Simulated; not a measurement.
**doublet C3H8Te+: levels of theory compared**

Wanted: a comparison of 6 runs (UHF/3-21G, U-r2SCAN/def2-SVP, U-revPBE/def2-SVP, UBLYP/def2-SVP, UPBE/def2-SVP, UMP2/def2-SVP) of doublet C3H8Te+. 

Program for the calculation: unnamed code.

27 further runs of the same task are left out: 27 set aside as unsound or not needed. Runs told in other sessions of the task aren't counted.

### Step 1. The system as given

C3H8Te+: 12 atoms, total charge +1, spin state doublet. As SMILES of the parent species, `CC(C)[TeH]`. The coordinates come from a PBE0-D4/def2-TZVP relaxation. This is one conformer, not always the lowest. That shape belongs to the parent species and isn't relaxed for this state.

Bond lengths: C1–C2 1.516 Å, C2–C3 1.513 Å, C2–Te4 2.171 Å, C1–H5 1.092 Å, C1–H6 1.094 Å, C1–H7 1.095 Å, C2–H8 1.091 Å, C3–H9 1.093 Å, C3–H10 1.091 Å, C3–H11 1.097 Å, Te4–H12 1.659 Å. Some angles: C1–C2–C3 112.6°, C1–C2–Te4 107.5°, C3–C2–Te4 111.6°, C1–C2–H8 109.7°, C3–C2–H8 110.4°, Te4–C2–H8 104.6°, C2–C1–H5 112.2°, C2–C1–H6 111.3°, C2–C1–H7 109.8°, C2–C3–H9 111.1°.

### Step 2. The energy at UHF/3-21G (run 1)

Input file molecule.yaml:

```yaml
crystal:
  periodic: [false, false, false]
  atoms:
    - {symbol: C, position_ang: [-0.017800, 0.784000, -1.235700]}
    - {symbol: C, position_ang: [0.062100, -0.336600, -0.217200]}
    - {symbol: C, position_ang: [0.596700, 0.130200, 1.119500]}
    - {symbol: Te, position_ang: [-1.924600, -1.192400, -0.030700]}
    - {symbol: H, position_ang: [-0.376900, 0.434100, -2.206000]}
    - {symbol: H, position_ang: [-0.680400, 1.584100, -0.893700]}
    - {symbol: H, position_ang: [0.975100, 1.220700, -1.384500]}
    - {symbol: H, position_ang: [0.676400, -1.148500, -0.609900]}
    - {symbol: H, position_ang: [-0.039800, 0.908700, 1.546900]}
    - {symbol: H, position_ang: [0.661300, -0.685200, 1.841800]}
    - {symbol: H, position_ang: [1.603100, 0.546700, 0.991900]}
    - {symbol: H, position_ang: [-1.458300, -2.300900, 1.111600]}
basis:
  gaussian: {orbitals: 3-21G-spherical.json}
total_charge: 1
magnetization: {spin_polarized: true, initial_magnetization: 1}
hamiltonian: {xc: hf}
accuracy: high
output: {orbitals: {seedname: orbitals}}
```

The basis set 3-21G is read from a file made from the Basis Set Exchange's data (not shown).

Launch:

```console
$ dft run molecule.yaml --threads 1 --pin off --max-ram 2610MiB --events-out events.jsonl --progress --plain --runs-dir runs
```

The log of the run:

```text
Warning: RAYON_NUM_THREADS=1 ignored (pool sized by the plan → 1); use --threads N
Functional definition: HF
  name "HF"
  exchange = exact_x
  correlation = 0
1705 factors; integrals over basis functions are off by at most 3.2e-8 eV
mean field evaluation 1: about -182313.0478 eV, gradient 2.6e1 eV
mean field evaluation 2: about -182313.4667 eV, gradient 2.6e1 eV
mean field evaluation 4: about -182317.0718 eV, gradient 1.9e0 eV
mean field evaluation 8: about -182317.1163 eV, gradient 3.2e-1 eV
mean field evaluation 16: about -182317.1214 eV, gradient 1.5e-8 eV
mean field -182317.12142989 eV, -6700.0306335649 hartree, gradient 4.6e-8 eV, S^2 0.765110; 0 other end points of the search recorded, 0 dependent functions left out
reference -182317.12142989 eV, -6700.0306335649 hartree; 39, 38 occupied and 35, 36 virtual orbitals, 1705 factors
Total energy: -182317.12142989 eV, -6700.0306335649 hartree
```

Run time: 4.2 s. Hardware: 1 thread of Arm Neoverse V1, shared host; peak memory 0.32 GiB.

### Step 3. The energy at U-r2SCAN/def2-SVP (core potential) (run 2)

Input file in.yaml:

```yaml
crystal:
  periodic: [false, false, false]
  atoms:
    - symbol: C
      position_ang: [-0.017800, 0.784000, -1.235700]
    - symbol: C
      position_ang: [0.062100, -0.336600, -0.217200]
    - symbol: C
      position_ang: [0.596700, 0.130200, 1.119500]
    - symbol: Te
      position_ang: [-1.924600, -1.192400, -0.030700]
    - symbol: H
      position_ang: [-0.376900, 0.434100, -2.206000]
    - symbol: H
      position_ang: [-0.680400, 1.584100, -0.893700]
    - symbol: H
      position_ang: [0.975100, 1.220700, -1.384500]
    - symbol: H
      position_ang: [0.676400, -1.148500, -0.609900]
    - symbol: H
      position_ang: [-0.039800, 0.908700, 1.546900]
    - symbol: H
      position_ang: [0.661300, -0.685200, 1.841800]
    - symbol: H
      position_ang: [1.603100, 0.546700, 0.991900]
    - symbol: H
      position_ang: [-1.458300, -2.300900, 1.111600]
basis:
  gaussian:
    orbitals: def2-SVP
total_charge: 1
magnetization:
  spin_polarized: true
  initial_magnetization: 1
hamiltonian:
  xc: r2scan
output: {orbitals: {seedname: orbitals}}
accuracy: high
```

Launch:

```console
$ dft run in.yaml --threads 1 --pin off --max-ram 2610MiB --events-out events.jsonl --progress --plain --runs-dir runs
```

The log of the run:

```text
Warning: RAYON_NUM_THREADS=1 ignored (pool sized by the plan → 1); use --threads N
Functional definition: r2SCAN
  name "r2SCAN"
  parameter k0 = 0.174
  parameter k1 = 0.065
  parameter a1 = 4.9479
  exchange = r2scan_x(k0 = k0, k1 = k1, a1 = a1)
  correlation = r2scan_c
2778 factors; integrals over basis functions are off by at most 3.3e-9 eV
mean field evaluation 1: about -10503.2543 eV, gradient 6.2e1 eV
mean field evaluation 2: about -10367.3423 eV, gradient 1.3e2 eV
mean field evaluation 4: about -10523.9964 eV, gradient 1.3e1 eV
mean field evaluation 8: about -10524.8432 eV, gradient 1.5e-1 eV
mean field evaluation 16: about -10524.8433 eV, gradient 5.0e-4 eV
mean field -10524.84333692 eV, -386.7808586367 hartree, gradient 2.2e-8 eV, S^2 0.755593; 0 other end points of the search recorded, 0 dependent functions left out
reference -10524.84333922 eV, -386.7808587214 hartree; 25, 24 occupied and 83, 84 virtual orbitals, 2778 factors
Total energy: -10524.84333922 eV, -386.7808587214 hartree
```

Wall time 44 s (1 thread of Arm Neoverse V1, shared host); peak memory 0.62 GiB.

Run 3 isn't shown in full; the table further down has it.

### Step 4. A single-point energy at UBLYP/def2-SVP (core potential) (run 4)

molecule.yaml: that of step 2 with these lines changed.

```diff
@@ -16,7 +16,11 @@
 basis:
-  gaussian: {orbitals: 3-21G-spherical.json}
+  gaussian:
+    orbitals: def2-SVP
 total_charge: 1
-magnetization: {spin_polarized: true, initial_magnetization: 1}
-hamiltonian: {xc: hf}
+magnetization:
+  spin_polarized: true
+  initial_magnetization: 1
 accuracy: high
 output: {orbitals: {seedname: orbitals}}
+hamiltonian:
+  xc: {name: BLYP}
```

Launch:

```console
$ dft run molecule.yaml --threads 1 --pin off --max-ram 2610MiB --events-out events.jsonl --progress --plain --runs-dir runs
```

The log of the run:

```text
Warning: RAYON_NUM_THREADS=1 ignored (pool sized by the plan → 1); use --threads N
Functional definition: BLYP
  name "BLYP"
  parameter beta = 0.0042
  parameter a = 0.04918
  parameter b = 0.132
  parameter c = 0.2533
  parameter d = 0.349
  exchange = b88_x(beta = beta)
  correlation = lyp_c(a = a, b = b, c = c, d = d)
2778 factors; integrals over basis functions are off by at most 3.3e-9 eV
mean field evaluation 1: about -10492.5064 eV, gradient 7.1e1 eV
mean field evaluation 2: about -10312.3942 eV, gradient 1.6e2 eV
mean field evaluation 4: about -10517.9374 eV, gradient 2.1e1 eV
mean field evaluation 8: about -10520.4097 eV, gradient 2.7e-1 eV
mean field evaluation 16: about -10520.4102 eV, gradient 1.1e-4 eV
mean field -10520.41024864 eV, -386.6179456474 hartree, gradient 6.0e-8 eV, S^2 0.751877; 1 other end points of the search recorded, 0 dependent functions left out
reference -10520.41030441 eV, -386.6179476970 hartree; 25, 24 occupied and 83, 84 virtual orbitals, 2778 factors
Total energy: -10520.41030441 eV, -386.6179476970 hartree
```

Run time: 20 s. Hardware: 1 thread of Arm Neoverse V1, shared host; peak memory 0.43 GiB.

Run 5 isn't shown in full; the table further down has it.

### Step 5. A single-point energy at UMP2/def2-SVP (core potential) (run 6)

Input file run.yaml:

```yaml
crystal:
  periodic: [false, false, false]
  atoms:
    - {symbol: C, position_ang: [-0.017800, 0.784000, -1.235700]}
    - {symbol: C, position_ang: [0.062100, -0.336600, -0.217200]}
    - {symbol: C, position_ang: [0.596700, 0.130200, 1.119500]}
    - {symbol: Te, position_ang: [-1.924600, -1.192400, -0.030700]}
    - {symbol: H, position_ang: [-0.376900, 0.434100, -2.206000]}
    - {symbol: H, position_ang: [-0.680400, 1.584100, -0.893700]}
    - {symbol: H, position_ang: [0.975100, 1.220700, -1.384500]}
    - {symbol: H, position_ang: [0.676400, -1.148500, -0.609900]}
    - {symbol: H, position_ang: [-0.039800, 0.908700, 1.546900]}
    - {symbol: H, position_ang: [0.661300, -0.685200, 1.841800]}
    - {symbol: H, position_ang: [1.603100, 0.546700, 0.991900]}
    - {symbol: H, position_ang: [-1.458300, -2.300900, 1.111600]}
basis:
  gaussian:
    orbitals: def2-SVP
total_charge: 1
magnetization:
  spin_polarized: true
  initial_magnetization: 1
correlation:
  method: mp2
  frozen_orbitals: {C: 1, H: 0, Te: 4}
accuracy: high
```

Launch:

```console
$ dft run run.yaml --threads 1 --pin off --max-ram 2610MiB --events-out events.jsonl --progress --plain --runs-dir runs
```

The log of the run:

```text
Warning: RAYON_NUM_THREADS=1 ignored (pool sized by the plan → 1); use --threads N
[... 4 set-up lines as earlier in the session ...]
2778 factors; integrals over basis functions are off by at most 3.3e-9 eV
mean field evaluation 1: about -10467.4263 eV, gradient 3.2e1 eV
mean field evaluation 2: about -10467.4351 eV, gradient 3.2e1 eV
mean field evaluation 4: about -10473.3336 eV, gradient 2.9e0 eV
mean field evaluation 8: about -10473.4224 eV, gradient 1.6e-1 eV
mean field evaluation 16: about -10473.4236 eV, gradient 1.1e-8 eV
mean field -10473.42362622 eV, -384.8912191222 hartree, gradient 1.1e-8 eV, S^2 0.765823; 0 other end points of the search recorded, 0 dependent functions left out
7 core orbitals not correlated: weight in the atoms' cores, before any rotation towards them, 1.000 or more for the frozen orbitals, at most 0.000 for the correlated occupied ones
reference -10473.42362622 eV, -384.8912191222 hartree; 18, 17 occupied and 83, 84 virtual orbitals, 2778 factors
second order -14.62158998 eV of doubles, -0.00000000 eV of singles
Total energy: -10488.04521621 eV, -385.4285526432 hartree
```

Run time: 12 s. Hardware: 1 thread of Arm Neoverse V1, shared host; peak memory 0.5 GiB.

### Step 6. The series

```tsv
run	level	core potential	frozen core orbitals	energy (Eh)	HOMO energy (eV)	LUMO energy (eV)	⟨S²⟩	wall time
1	UHF/3-21G	none	–	-6700.030634	-16.13	-6.43	0.765	4.2 s
2	U-r2SCAN/def2-SVP (core potential)	def2-SVP	–	-386.780859	-12.88	-10.83	0.756	44 s
3	U-revPBE/def2-SVP (core potential)	def2-SVP	–	-386.766054	-12.42	-10.99	0.753	22 s
4	UBLYP/def2-SVP (core potential)	def2-SVP	–	-386.617948	-12.21	-11.12	0.752	20 s
5	UPBE/def2-SVP (core potential)	def2-SVP	–	-386.573387	-12.44	-11.12	0.753	21 s
6	UMP2/def2-SVP (core potential)	def2-SVP	7	-385.428553	–	–	0.766	12 s
```

### Step 7. Results

| quantity | value |
| --- | --- |
| run 6: total energy | -385.42855 Eh |
| run 6: correlation energy (7 core orbitals frozen) | -537.3 mEh |
| run 6: ⟨S²⟩ of the reference determinant | 0.766 |

What this shows: Totals of different functionals can't be ranked against each other. Some runs of one species differ in core potentials or relativity; totals across that change don't compare. In run 1 relativity is left out where basis or elements ask for it. All runs together took 2.1 min, the longest 44 s.
